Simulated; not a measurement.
**Mo3Se3Br: forces, levels, charges and fields**

Aim: for Mo3Se3Br, a known structure type filled with other elements, at an estimated volume, find whether it is a metal or has a gap, how the charge is shared and how far the cell is from equilibrium. The atoms and the cell stay fixed.

Method: DFT, PBE, no spin polarisation, plane waves, PAW.

**1. The structure**

The structure is trigonal, space group R-3 (No. 148). Conventional cell: a = 9.881 Å, b = 9.881 Å, c = 10.721 Å, α = 90.00°, β = 90.00°, γ = 120.00°. Around Br (site symmetry 3) lie 3 Mo at 2.72 Å. Around Mo (site symmetry 1) lie 4 Se at 2.49 to 2.57 Å and 1 Br at 2.72 Å and 4 Mo at 2.81 to 2.83 Å. Se (site symmetry 1) has 4 Mo at 2.49 to 2.57 Å as nearest neighbours.

Coordinates:

```cif
data_structure
_symmetry_space_group_name_H-M 'P 1'
_symmetry_Int_Tables_number 1
_cell_length_a 6.7317
_cell_length_b 6.7317
_cell_length_c 6.7317
_cell_angle_alpha 94.430
_cell_angle_beta 94.430
_cell_angle_gamma 94.430
_cell_volume 302.17
loop_
_atom_site_label
_atom_site_type_symbol
_atom_site_fract_x
_atom_site_fract_y
_atom_site_fract_z
_atom_site_occupancy
Br1 Br 0.18894 0.18894 0.18894 1
Br2 Br 0.81106 0.81106 0.81106 1
Mo1 Mo 0.22024 0.40792 0.54803 1
Mo2 Mo 0.54803 0.22024 0.40792 1
Mo3 Mo 0.40792 0.54803 0.22024 1
Mo4 Mo 0.77976 0.59208 0.45197 1
Mo5 Mo 0.45197 0.77976 0.59208 1
Mo6 Mo 0.59208 0.45197 0.77976 1
Se1 Se 0.37551 0.13347 0.71990 1
Se2 Se 0.71990 0.37551 0.13347 1
Se3 Se 0.13347 0.71990 0.37551 1
Se4 Se 0.62449 0.86653 0.28010 1
Se5 Se 0.28010 0.62449 0.86653 1
Se6 Se 0.86653 0.28010 0.62449 1
```

Its first density is an earlier solution for the same cell, read from a checkpoint.

**2. The calculation**

File input.yaml:

```yaml
crystal:
  lattice:
    - [6.731681, 0.0, 0.0]
    - [-0.519964, 6.711568, 0.0]
    - [-0.519964, -0.561805, 6.688018]
  atoms:
    - { symbol: Br, position: [0.18894, 0.18894, 0.18894] }
    - { symbol: Br, position: [0.81106, 0.81106, 0.81106] }
    - { symbol: Mo, position: [0.22024, 0.40792, 0.54803] }
    - { symbol: Mo, position: [0.54803, 0.22024, 0.40792] }
    - { symbol: Mo, position: [0.40792, 0.54803, 0.22024] }
    - { symbol: Mo, position: [0.77976, 0.59208, 0.45197] }
    - { symbol: Mo, position: [0.45197, 0.77976, 0.59208] }
    - { symbol: Mo, position: [0.59208, 0.45197, 0.77976] }
    - { symbol: Se, position: [0.37551, 0.13347, 0.7199] }
    - { symbol: Se, position: [0.7199, 0.37551, 0.13347] }
    - { symbol: Se, position: [0.13347, 0.7199, 0.37551] }
    - { symbol: Se, position: [0.62449, 0.86653, 0.2801] }
    - { symbol: Se, position: [0.2801, 0.62449, 0.86653] }
    - { symbol: Se, position: [0.86653, 0.2801, 0.62449] }
  symmetry: { tolerance: 0.0003 }
kpoints:
  mp_grid: { grid: [5, 5, 5], shift: [0, 0, 0] }
  band_path:
    path:
      - [0.0, 0.0, 0.0]
      - [0.5, 0.0, 0.0]
      - [0.5, -0.5, 0.5]
      - [0.42829712, -0.57170288, 0.42829712]
      - [0.42829712, 0.42829712, 0.42829712]
      - [0.0, 0.0, 0.0]
      - [0.5, -0.5, 0.0]
    npoints: 11
magnetization:
  spin_polarized: false
scf:
  occupations: { method: fermi_dirac }
  lower_state_search: "off"
  max_iter: 200
hamiltonian:
  pseudopotentials: { kind: paw }
  xc: pbe
basis:
  ecutwfc: 420
  fft_grid_basis: typed
output:
  forces: true
  stress: true
  eigenvalues: true
  bader: true
  populations: true
  elf: true
  write_potential: true
  volumetric_format: npy
  dos:
    e_range: [-12, 8]
    de: 0.05
    projected: { site_lists: { Br: [Br], Mo: [Mo], Se: [Se] } }
checkpoint:
  read: saved_state
```

The run is started by

```sh
$ dft run input.yaml --threads 1 --pin off --max-ram 2560MiB --backend cpu --events-out ev --progress --plain --runs-dir out
```

Output:

```text
Warning: crystal.lattice misses the space group found at crystal.symmetry.tolerance 3.0e-4 in a digit that the deck types, which is why this is a warning: making the lattice exact moves one of its numbers by a whole unit of that number's last typed decimal, or more. The operation that it misses by the most changes a squared length by the fraction 1.44e-6. The run uses the lattice that is a stretch of the typed one, with no rotation, onto the one that keeps every operation to a double's rounding (on a very oblique basis the stretch itself rounds by more); the deck's lattice vector that moved farthest moved by 2.69e-6 Å. To run the lattice as typed, set crystal.symmetry.tolerance under 1.44e-6, the least fraction by which an operation that the lattice misses changes a squared length (the same key also sets how far an atom may lie from its image, so lowering it can lose operations that the atoms keep only within it), or set crystal.symmetry.detect: false (a key that needs symmetry detection or time reversal refuses this as the deck is read). crystal.lattice made exact, in Å and degrees: [[6.731681534686707, 8.812263559320671e-8, 9.583542237182866e-8], [-0.5199639534405712, 6.7115701420431, 8.982830192740738e-8], [-0.5199639534405368, -0.5618050897908218, 6.6880153119329515]]. Pasted over the deck's crystal.lattice, beside positions in fractional coordinates, it runs the same cell (given as lengths and angles, that cell in the form's own orientation, a rigid turn of the misfit's size from the one run here, for which a checkpoint.post_process_only pass over this run's state can be refused: where this run relaxes nothing, give such a pass this deck's own crystal.lattice, as typed; behind a relaxation, as crystal.lattice, the state's own cell, identity.cell in its checkpoint.json), and a matrix so pasted ends this notice, except on a very skew basis of the lattice, where the rounding of the pasted numbers themselves can read as a misfit: the cell is then moved again, and that move is told again. The lattice as run is in this notice's lattice.as_run_ang field (Run.prep()["deck_notices"] in Python, the deck_notice line of an events file, deck_notices of dft run --dry-run=json, or deck_notices in record.json in the deck's checkpoint.write directory).
Warning: checkpoint.read: basis.xc_grid differs: saved 1, current 2 (points along each axis for each point of the dense box; where the key is left out runs that use forces, runs that use the stress, dielectric runs by a finite field, finite-displacement phonons, runs of phonons.displacement_patterns under a GGA or a meta-GGA, phonons by method: dfpt, dielectric runs by the response, runs on support functions, runs on PAW files under a meta-GGA or a hybrid on one, runs at kind: all_electron or under a hybrid on a GGA, runs under a text's formulas of a gradient, and runs on PAW files that evaluate rPW86 or Becke's exchange or LYP's correlation can take a finer level, which can go by the root key accuracy; a number is taken as typed: the saved number, typed, holds this deck to the state's level, where the deck is accepted there); the SCF iterates at this deck's level from the saved density; a trajectory continued from that state goes on on another energy surface; basis.xc_grid: 1, typed and accepted, keeps it on the saved one
Warning: RAYON_NUM_THREADS=1 ignored (pool sized by the plan → 1); use --threads N
Engine: dft, x86_64-unknown-linux-gnu
Pseudopotentials: kind: paw
Pseudopotential: Br, paw, valence charge 7, recommended cutoff 420 eV (normal), Br.paw
Pseudopotential: Mo, paw, valence charge 14, recommended cutoff 420 eV (normal), Mo.paw
Pseudopotential: Se, paw, valence charge 16, recommended cutoff 420 eV (normal), Se.paw
Functional definition: PBE
  parameter kappa = 0.804
  parameter beta = 0.06672455060314922
  exchange = pbe_x(kappa = kappa, mu = beta*pi^2/3)
  correlation = pbe_c(beta = beta)
Crystal: 14 atoms, lattice volume = 302.166 Å³
Basis set: ecut = 420 eV, 5915 PW (Γ), exchange–correlation on 90×90×90 points (8 copies of the dense FFT grid, shifted against one another)
Bands: 117, of which v1, the nominal top of the filled ones, is band 97 counted from 1 (96 counted from 0)
Symmetry: 6 space group operations
Space group: R-3 (ITA 148), of the structure as read, at distance tolerance 2.0e-3 Å
k-points: 23 of 125
Non-local potential: Br, projectors of the file, l = 0: 2, l = 1: 2, l = 2: 2
Non-local potential: Mo, projectors of the file, l = 0: 3, l = 1: 2, l = 2: 2, l = 3: 1
Non-local potential: Se, projectors of the file, l = 0: 2, l = 1: 2, l = 2: 3, l = 3: 1
PAW form: soft (Blöchl's): semilocal exchange-correlation on the pseudo side does not see the compensation charge
PAW one-centre angular grid: Br, 110 points (default); XC on 64 Gauss nodes
PAW one-centre angular grid: Mo, 590 points (default); XC on 64 Gauss nodes
PAW one-centre angular grid: Se, 590 points (default); XC on 64 Gauss nodes
Initial density: read from a saved state, or passed on in memory by an earlier SCF of this step, an earlier step, the calling program or the single point that the run made first
Initial wavefunctions: pseudopotential atomic-orbital guess
Functional: x = pbe(κ = 0.804, μ = 0.2195149727645171), c = pbe(β = 0.06672455060314922)
iter 1 solved again at ethr=7.02e-7 eV; its pass at ethr=3.10e-3 eV (dr2=1.36e-3 eV) is discarded
SCF iter   1: F=—  HF=-68124.257283 eV  |F-HF|=—  |Δ(HF+E_count)|=         —  Δρ=1.02e-3  dr2=1.71e-3  ethr=7.02e-7  ⟨swp⟩=4.3  Hψ=16228  notcnv=0
preconditioner: auto → LDOS  [metal: Δε(μ)=0.028 eV  Ē_g=7.695 eV  σ=0.100 eV  W_gap=0.07  n_scr=80 (ndim 8)  ℏωp=19.8 eV  f_vac=0.093  D(μ)=7.16/eV (n_scr^D=44)  β→1.0]
SCF iter   2: F=—  HF=-68124.263529 eV  |F-HF|=—  |Δ(HF+E_count)|=   6.25e-3  Δρ=4.57e-4  dr2=1.41e-3  ethr=7.02e-7  ⟨swp⟩=3.1  Hψ=5128  notcnv=0
SCF iter   3: F=—  HF=-68124.263091 eV  |F-HF|=—  |Δ(HF+E_count)|=   4.38e-4  Δρ=1.11e-4  dr2=3.48e-5  ethr=7.02e-7  ⟨swp⟩=2.1  Hψ=3699  notcnv=0
SCF iter   4: F=—  HF=-68124.262877 eV  |F-HF|=—  |Δ(HF+E_count)|=   2.14e-4  Δρ=3.04e-5  dr2=3.62e-6  ethr=1.79e-8  ⟨swp⟩=3.0  Hψ=4315  notcnv=0
SCF iter   5: F=-68124.262878 eV  HF=-68124.262878 eV  |F-HF|=9.70e-8  |Δ(HF+E_count)|=   8.69e-7  Δρ=6.13e-6  dr2=9.10e-8  ethr=5.15e-11  ⟨swp⟩=11.4  Hψ=23360  notcnv=0
SCF 1 converged in 5 iterations: F = -68124.262878 eV  dr2 = 9.10e-8
NSCF: frozen V_eff on 67 k-points
SCF converged after 5 iterations
Free energy (F): -68124.262878 eV
Harris-Foulkes:  -68124.262878 eV  (|F-HF|=9.70e-8)
Internal energy: -68124.029312 eV  (E = F + TS)
E sigma→0 (E₀):  -68124.146095 eV
Entropy (-TS):   -0.233566 eV (-16.683 meV/atom)
Fermi energy:    11.462715 eV
--- Per-component energies (eV) ---
  E_band       = -3092.512365
  E_kinetic    = 3636.489355
  E_local      = -26617.018359  (includes V_loc(G=0)·N_el)
  E_nonlocal   = -2569.451077
  E_hartree    = 12104.858236
  E_xc         = -2257.423518
  E_vxc        = -2173.876052  (∫ρ·V_xc dr)
  E_paw        = -35172.908104  (= ΣΔE_a)
  E_vpaw       = 421.616532  (= ΣTr[D̂ρ^β])
  E_aug_tail   = -0.003362  (compensation charges beyond the density's cutoff)
  E_ewald      = -17248.572484
  E_smearing   = -0.233566  (= −TS)
  E_closure    = -0.000000  (closes the sum)
  Σ components = -68124.262878   (vs F -68124.262878, Δ=0.00e0)
--- Forces (eV/Å), atoms counted from 1 ---
  atom   1  Br     0.35666216     0.38536252     0.41909089
  atom   2  Br    -0.35666216    -0.38536252    -0.41909089
  atom   3  Mo     1.03187181     0.24680302    -0.84817198
  atom   4  Mo    -0.94297073     0.96190927     0.17493894
  atom   5  Mo     0.16636252    -0.93290780     0.97317698
  atom   6  Mo    -1.03187181    -0.24680302     0.84817198
  atom   7  Mo     0.94297073    -0.96190927    -0.17493894
  atom   8  Mo    -0.16636252     0.93290780    -0.97317698
  atom   9  Se    -0.30251805    -0.49097114     0.49663563
  atom  10  Se     0.55775593    -0.26021365    -0.44767617
  atom  11  Se    -0.46613743     0.52331430    -0.29677402
  atom  12  Se     0.30251805     0.49097114    -0.49663563
  atom  13  Se    -0.55775593     0.26021365     0.44767617
  atom  14  Se     0.46613743    -0.52331430     0.29677402
  max |Σ_I F_I| component: 3.89e-16 eV/Å
--- Stress (GPa, compression-positive) ---
        1.792188      -0.558330      -0.607197
       -0.558330       1.705677      -0.656058
       -0.607198      -0.656058       1.595457
  P = ⅓ Tr σ = 1.6978 GPa (16.978 kbar)
--- Band table (eV; the first three rows and the last of 23) ---
  k-point 0: bands = ["-49.4943", "-49.4116", "-49.4098", "-49.4098", "-49.3761", "-49.3761", "-36.4836", "-36.4836", "-36.4835", "-36.4833", "-36.4827", "-36.4827", "-36.4770", "-36.4766", "-36.4766", "-36.4765", "-36.4765", "-36.4764", "-36.4557", "-36.4552", "-36.4552", "-36.4552", "-36.4550", "-36.4550", "-36.4365", "-36.4364", "-36.4361", "-36.4361", "-36.4361", "-36.4361", "-36.4321", "-36.4319", "-36.4319", "-36.4316", "-36.4316", "-36.4313", "-23.9321", "-23.8167", "-23.8167", "-23.8058", "-23.8058", "-23.7664", "-23.7577", "-23.5240", "-23.5240", "-23.5049", "-23.3919", "-23.3919", "-23.3761", "-23.3626", "-23.3055", "-23.3055", "-23.2931", "-23.2931", "-4.5571", "-4.4214", "-2.6140", "-1.9014", "-1.9014", "-1.8694", "-1.6591", "-1.6591", "5.4453", "5.4453", "5.7488", "6.1428", "6.1428", "6.3030", "6.3663", "6.5335", "6.5335", "6.8275", "7.2566", "7.3032", "7.3032", "7.5041", "7.5041", "7.5541", "7.8272", "7.8272", "8.4765", "8.4765", "8.6678", "8.7282", "8.7282", "9.0092", "9.6090", "9.7542", "9.7542", "10.1277", "10.2632", "10.2632", "10.3658", "10.7887", "11.1533", "11.1533", "11.9456", "11.9456", "12.7807", "12.7807", "12.8082", "12.8082", "12.9840", "13.3794", "13.4805", "13.6252", "13.6252", "13.9659", "13.9659", "14.3220", "14.4364", "14.9936", "14.9936", "14.9996", "14.9996", "15.3527", "15.8519"]
[... 3 lines left out ...]
--- Löwdin populations: 14 sites ---
  site symbol       q [e]
     0     Br      7.0592
     1     Br      7.0592
     2     Mo     13.7889
     3     Mo     13.7889
     4     Mo     13.7889
     5     Mo     13.7889
     6     Mo     13.7889
     7     Mo     13.7889
     8     Se     16.0579
     9     Se     16.0579
    10     Se     16.0579
    11     Se     16.0579
    12     Se     16.0579
    13     Se     16.0579
  spilling = 0.004129 (of n_electrons = 194.000000)
--- Bader charges: 14 sites ---
  site symbol  charge [e]  shift [e]
     0     Br     -0.4524     0.0004
     1     Br     -0.4524     0.0004
     2     Mo      0.7929     0.0008
     3     Mo      0.7928     0.0008
     4     Mo      0.7929     0.0008
     5     Mo      0.7929     0.0008
     6     Mo      0.7928     0.0008
     7     Mo      0.7929     0.0008
     8     Se     -0.6421     0.0007
     9     Se     -0.6421     0.0007
    10     Se     -0.6421     0.0007
    11     Se     -0.6421     0.0007
    12     Se     -0.6421     0.0007
    13     Se     -0.6421     0.0007
  estimated error of the sums over rays = 5.8e-4 e
```

Run time: 4.6 min. Hardware: 1 thread of Intel Xeon Platinum 8375C at 2.90GHz (Ice Lake), shared host; peak memory 1.6 GiB.

**3. How far from equilibrium**

Sizes of the largest forces and where they point against the nearest neighbour:

```csv
atom,force (eV/Å),nearest,distance (Å),direction
Mo3,1.358,Se13,2.49,across
Mo4,1.358,Se14,2.49,across
Mo5,1.358,Se12,2.49,across
Mo6,1.358,Se10,2.49,across
Mo7,1.358,Se11,2.49,across
Mo8,1.358,Se9,2.49,across
Se10,0.761,Mo6,2.49,away from it
Se9,0.761,Mo8,2.49,away from it
```

Diagonalising the stress gives 0.48, 2.31, 2.31 GPa, so P = 1.70 GPa (positive in compression).

**4. Bands along the path**

From bands.tsv, levels at the corners of the path, in eV from the Fermi level:

```csv
point,band 96,band 97,band 98,band 99,band 100,band 101
Γ,-0.31,0.48,0.48,1.32,1.32,1.34
L,-0.34,-0.09,0.11,1.23,1.33,1.46
T,-0.69,-0.29,-0.29,1.48,1.49,1.49
P0,-0.62,-0.25,-0.25,1.45,1.45,1.49
P2,-0.62,-0.25,-0.25,1.45,1.45,1.49
Γ,-0.31,0.48,0.48,1.32,1.32,1.34
F,-0.37,-0.31,0.12,1.15,1.16,1.54
```

The same bands between the corners:

```
distance (1/Å)  band 98  band 99
          0.00     0.48     1.32
          0.13     0.44     1.19
          0.26     0.29     1.17
          0.38     0.14     1.22
          0.53     0.10     1.18
          0.70     0.04     1.03
          0.87    -0.11     1.16
          1.05    -0.27     1.43
          1.13    -0.29     1.48
          1.16    -0.28     1.48
          1.20    -0.27     1.47
          1.23    -0.25     1.45
          1.49    -0.12     1.21
          1.74     0.11     1.15
          2.00    -0.04     1.23
          2.24    -0.20     1.38
          2.44     0.03     1.24
          2.65     0.33     1.19
          2.86     0.48     1.25
          3.04     0.43     1.21
          3.21     0.15     1.19
          3.39     0.06     1.16
          3.56     0.12     1.15
```

**5. Total and projected density of states**

States per cell by energy window, from dos.tsv and pdos.tsv (tetrahedra; eV from the Fermi level):

```csv
from,to,total,Br p,Mo d,Se p
-7.0,-6.0,0.01,0.00,0.00,0.00
-6.0,-5.0,14.07,3.16,3.70,5.64
-5.0,-4.0,11.95,2.59,3.55,5.23
-4.0,-3.0,13.75,2.71,4.06,6.31
-3.0,-2.0,9.97,1.26,3.52,4.73
-2.0,-1.0,10.78,0.37,8.55,1.60
-1.0,0.0,9.30,0.23,6.93,1.75
0.0,1.0,2.19,0.03,1.40,0.67
1.0,2.0,14.22,0.65,11.45,1.30
2.0,3.0,11.32,0.36,7.76,2.33
3.0,4.0,8.20,0.19,4.45,2.65
```

**6. Atomic charges**

By element, from the tables in the log (a charge is positive for electrons lost): Löwdin charges also hold the electrons that the projection spills.

```csv
element,atoms,Bader charge (e),Bader volume (Å³),Löwdin charge (e)
Br,2,-0.45,30.1,-0.06
Mo,6,+0.79,14.7,+0.21
Se,6,-0.64,25.6,-0.06
```

The Löwdin projection spills 0.4 % of the electrons and depends on the orbitals chosen; where it disagrees with Bader's partition, neither is an observable.

**7. Fields in real space**

Maps in the plane spanned by b and c at height 0.811 along a (axes of the input's cell), one cell: b runs left to right (20 points from zero), c bottom to top (20 points), 94° apart. These are the smooth PAW fields, not the true ones near the nuclei.

Valence density. Ten steps from '0' (0.01 e/Å³) to '9' (9.68 e/Å³), finer at the low end (step k begins (100^(k/10) - 1)/99 of the way up):
```
10000111211111234432
10000011111112455553
20000111111123553454
20011222221123541354
10123444322123554553
11134665432223455542
01246996432222333321
01247996433343322110
01245775434676421100
01134444336898631100
00122332347998632110
10011122246888532211
10001112234665322221
10000122333333222222
10001234443321112221
00001245554211011111
00001346754210000100
00001346653210000000
00001234432100000000
00000123321100112211
```

ELF. Ten even steps from '0' (0.00) to '9' (0.89):
```
51000234532115899998
72000011111138997899
82002333211148940089
71036887421148910079
50168998742137951499
10489888853225899997
01788557763212588873
02798547752331124420
02799777722786311100
01689887415878721100
00367765227748722321
20123322227888523564
41011112223676226776
52001235653222137887
51002577887421146887
30015888899731125776
10027898898730002332
00027999898620000000
00026899987400011110
10003688875101467764
```

Atoms within 0.2 Å of the plane, in fractions of b and c: Br at (0.81, 0.81).

Scans along the contacts give these minima of the density:

```csv
contact,length (Å),minimum at (fraction),density (e/Å³),ELF
Mo3–Se13,2.486,0.47,0.517,0.28
Br1–Mo3,2.717,0.53,0.312,0.18
Mo3–Mo4,2.815,0.50,0.378,0.44
```

**8. What came out**

```
                                                 quantity                           value
                                            largest force                1.358 eV/Å on Mo
                                                 pressure                         1.7 GPa
           formation energy (elements from separate runs)                   -0.51 eV/atom
                                                character                           metal
density of states, mean within 0.25 eV of the Fermi level             7.6 per eV per cell
                                            Bader charges  Br -0.45, Mo +0.79, Se -0.64 e
```

In words: Bands cross the Fermi level: a metal; within 0.25 eV of the Fermi level the density of states averages 7.6 per eV per cell, mostly Mo d (67 %) and Se p (27 %). Set against separate runs on the elements (solid Br2 (Cmce), Mo bcc, Se trigonal (grey) selenium), it forms at -0.51 eV per atom, which says nothing yet of rival compounds. Mo loses most charge (+0.79 e on average) and Se gains most (-0.64 e). At 1.7 GPa the cell is compressed and would expand, and unequal principal stresses would change its shape.
